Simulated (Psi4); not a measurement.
# HF/3-21G run of BH3O3 (boric acid)

What is the vertical singlet–triplet gap of BH3O3 (boric acid) at HF/3-21G? 

The results are computed with Psi4 1.11.

5 further runs of the same task are left out: 1 that didn't finish, 4 set aside as unsound or not needed.

## 1. Starting point

BH3O3 has 7 atoms, charge 0, and is taken as a singlet. SMILES: `OB(O)O`. Geometry: relaxed at PBE0-D4/def2-TZVP. This is a higher conformer, about 20 kJ/mol above the lowest found by a separate search.

Bond lengths: O1–B2 1.367 Å, B2–O3 1.360 Å, B2–O4 1.376 Å, O1–H5 0.957 Å, O3–H6 0.959 Å, O4–H7 0.957 Å. Angles: O1–B2–O3 116.5°, O1–B2–O4 125.2°, O3–B2–O4 118.3°, B2–O1–H5 115.3°, B2–O3–H6 111.6°, B2–O4–H7 115.8°.

## 2. Energy and gradient at HF/3-21G

run.py

```python
import psi4

psi4.set_memory(1600000000)
psi4.set_num_threads(1)
psi4.core.set_output_file('run.log', False)

mol = psi4.geometry("""
0 1
O     -2.09702908     1.51669419     0.60830284
B     -0.02305466    -0.01285014     0.43218036
O      0.94713073    -0.88684847     2.64580555
O      1.13515848    -0.72055257    -1.78654708
H     -2.75408685     2.11384764    -0.96659491
H      2.39390505    -1.94301640     2.37066142
H      0.39778735    -0.06746322    -3.30380818
units bohr
symmetry c1
""")

psi4.set_options({
    'basis': '3-21G',
    'puream': True,
    'e_convergence': 1e-09,
    'd_convergence': 1e-08,
    'scf_type': 'pk',
})

result = psi4.gradient('hf', molecule=mol)
print('gradient / Eh bohr^-1')
print(result.np.round(6))
```

The run is started by

```bash
$ python run.py
```

run.log:

```text
[...]
  Running in c1 symmetry.
[...]
  Nuclear repulsion =  116.229634542273189
[...]
  Multiplicity = 1
[...]
  Nalpha       = 16
  Nbeta        = 16
[...]
    Number of basis functions: 42
[...]
   @RHF iter   1:  -249.65085145109077   -9.37118e-01   1.39577e-02 DIIS/ADIIS
[...]
   @RHF iter  11:  -249.79421313358964   -5.85487e-12   8.86893e-09 DIIS
[...]
    Orbital Energies [Eh]
    ---------------------
    Doubly Occupied:
       1A    -20.474954     2A    -20.464308     3A    -20.446650
       4A     -7.642963     5A     -1.403184     6A     -1.348802
       7A     -1.337073     8A     -0.781845     9A     -0.749631
      10A     -0.661631    11A     -0.608382    12A     -0.594641
      13A     -0.528760    14A     -0.513289    15A     -0.500988
      16A     -0.479073
[...]
  @RHF Final Energy:  -249.79421313358964
   => Energetics <=
    Nuclear Repulsion Energy =            116.2296345422731889
    One-Electron Energy =                -574.9753456744067535
    Two-Electron Energy =                 208.9514979985439425
    Total Energy =                       -249.7942131335896363
[...]
 Multipole Moments:
 ------------------------------------------------------------------------------------
     Multipole            Electronic (a.u.)      Nuclear  (a.u.)        Total (a.u.)
 ------------------------------------------------------------------------------------
 L = 1.  Multiply by 2.5417464519 to convert [e a0] to [Debye]
 Dipole X            :         -0.0289598            0.0374720            0.0085122
 Dipole Y            :          0.0194004            0.0813191            0.1007194
 Dipole Z            :          0.0296675           -1.5774357           -1.5477683
 Magnitude           :                                                    1.5510653
[...]
  -Total Gradient:
     Atom            X                  Y                   Z
    ------   -----------------  -----------------  -----------------
       1        0.006026498906    -0.005170495888     0.010024654895
       2        0.000144293857     0.001230938505    -0.019411664746
       3       -0.007961306067     0.006144869296    -0.003302141659
       4        0.002268806845    -0.002203160869     0.007468854394
       5        0.010475878357    -0.007922051658     0.001964024589
       6       -0.006925162893     0.005678168037    -0.007656714126
       7       -0.004029009005     0.002241732579     0.010912986654
[...]
```

Standard output:

```text
gradient / Eh bohr^-1
[[ 0.006026 -0.00517   0.010025]
 [ 0.000144  0.001231 -0.019412]
 [-0.007961  0.006145 -0.003302]
 [ 0.002269 -0.002203  0.007469]
 [ 0.010476 -0.007922  0.001964]
 [-0.006925  0.005678 -0.007657]
 [-0.004029  0.002242  0.010913]]
```

Run time: 2.5 s. Hardware: 1 thread of Intel Xeon Platinum 8259CL at 2.50GHz (Skylake/Cascade Lake), shared host; peak memory 0.18 GiB.

## 3. The triplet at the same level

job.in

```
memory 1.6 GB

molecule {
  0 3
  O
  B 1 R2
  O 2 R3 1 A3
  O 2 R4 3 A4 1 D4
  H 1 R5 2 A5 3 D5
  H 3 R6 2 A6 1 D6
  H 4 R7 2 A7 3 D7

  R2 = 1.366865
  R3 = 1.360023
  A3 = 116.47113
  R4 = 1.376375
  A4 = 118.30087
  D4 = 179.99789
  R5 = 0.956717
  A5 = 115.34077
  D5 = 179.99968
  R6 = 0.959016
  A6 = 111.64042
  D6 = -179.99161
  R7 = 0.957258
  A7 = 115.83222
  D7 = -179.99357
  symmetry c1
}

set {
  reference uhf
  puream true
  e_convergence 1e-09
  d_convergence 1e-08
  scf_type pk
  maxiter 100
}

gradient("hf/3-21G")
```

The run is started by

```bash
$ psi4 job.in job.out -n 1
```

job.out (excerpt; [...] marks lines left out):

```text
[...]
  Running in c1 symmetry.
[...]
  Nuclear repulsion =  116.229649465467347
[...]
  Multiplicity = 3
[...]
  Nalpha       = 17
  Nbeta        = 15
[...]
    Number of basis functions: 42
[...]
   @UHF iter   1:  -249.30666410000288   -5.92929e-01   1.14346e-02 ADIIS/DIIS
[...]
   @UHF iter  24:  -249.44690601729238   -3.17470e-11   7.58835e-09 DIIS
[...]
   @S^2 Observed:                2.009540055E+00
[...]
  @UHF Final Energy:  -249.44690601729238
   => Energetics <=
    Nuclear Repulsion Energy =            116.2296494654673467
    One-Electron Energy =                -574.4591446778907766
    Two-Electron Energy =                 208.7825891951310666
    Total Energy =                       -249.4469060172923776
  UHF NO Occupations:
  HONO-2 :   15  A 1.9982744
  HONO-1 :   16  A 1.0000000
[...]
 Multipole Moments:
 ------------------------------------------------------------------------------------
     Multipole            Electronic (a.u.)      Nuclear  (a.u.)        Total (a.u.)
 ------------------------------------------------------------------------------------
 L = 1.  Multiply by 2.5417464519 to convert [e a0] to [Debye]
 Dipole X            :         -0.0014408           -0.0002282           -0.0016690
 Dipole Y            :         -1.6586040            1.5774384           -0.0811656
 Dipole Z            :          0.8810848            0.0894917            0.9705765
 Magnitude           :                                                    0.9739658
[...]
  -Total Gradient:
     Atom            X                  Y                   Z
    ------   -----------------  -----------------  -----------------
       1        0.000085929852     0.015522088456     0.076283964077
       2       -0.000292575342    -0.131818505355     0.078291335232
       3        0.000092081001     0.163194822564    -0.063559095916
       4        0.000082702866    -0.047026377027    -0.060574516092
       5        0.000009298355    -0.000461136275     0.005092320187
       6        0.000010036186     0.002426497620    -0.032407923101
       7        0.000012527082    -0.001837389984    -0.003126084385
[...]
```

It took 2.8 s on 1 thread of Intel Xeon Platinum 8259CL at 2.50GHz (Skylake/Cascade Lake), shared host; peak memory 0.19 GiB.

## 4. Outcome

Level: HF/3-21G.

| quantity | value |
| --- | --- |
| singlet: total energy | -249.79421 Eh |
| singlet: dipole moment | 3.94 D |
| singlet: HOMO energy | -13.04 eV |
| singlet: LUMO energy | 5.95 eV |
| singlet: HOMO–LUMO gap | 18.98 eV |
| singlet: largest force on an atom | 1.000 eV/Å |
| triplet: total energy | -249.44691 Eh |
| triplet: dipole moment | 2.48 D |
| triplet: HOMO energy (highest over α and β) | -2.02 eV |
| triplet: LUMO energy (lowest over α and β) | -0.66 eV |
| triplet: ⟨S²⟩ | 2.010 |
| triplet: largest force on an atom | 9.006 eV/Å |
| vertical energy of the triplet above the singlet | 9.451 eV |

At this shape the triplet lies 9.45 eV (912 kJ/mol) above the singlet. The largest force (singlet) is 1.00 eV/Å: the shape isn't a stationary point for this species at this level.
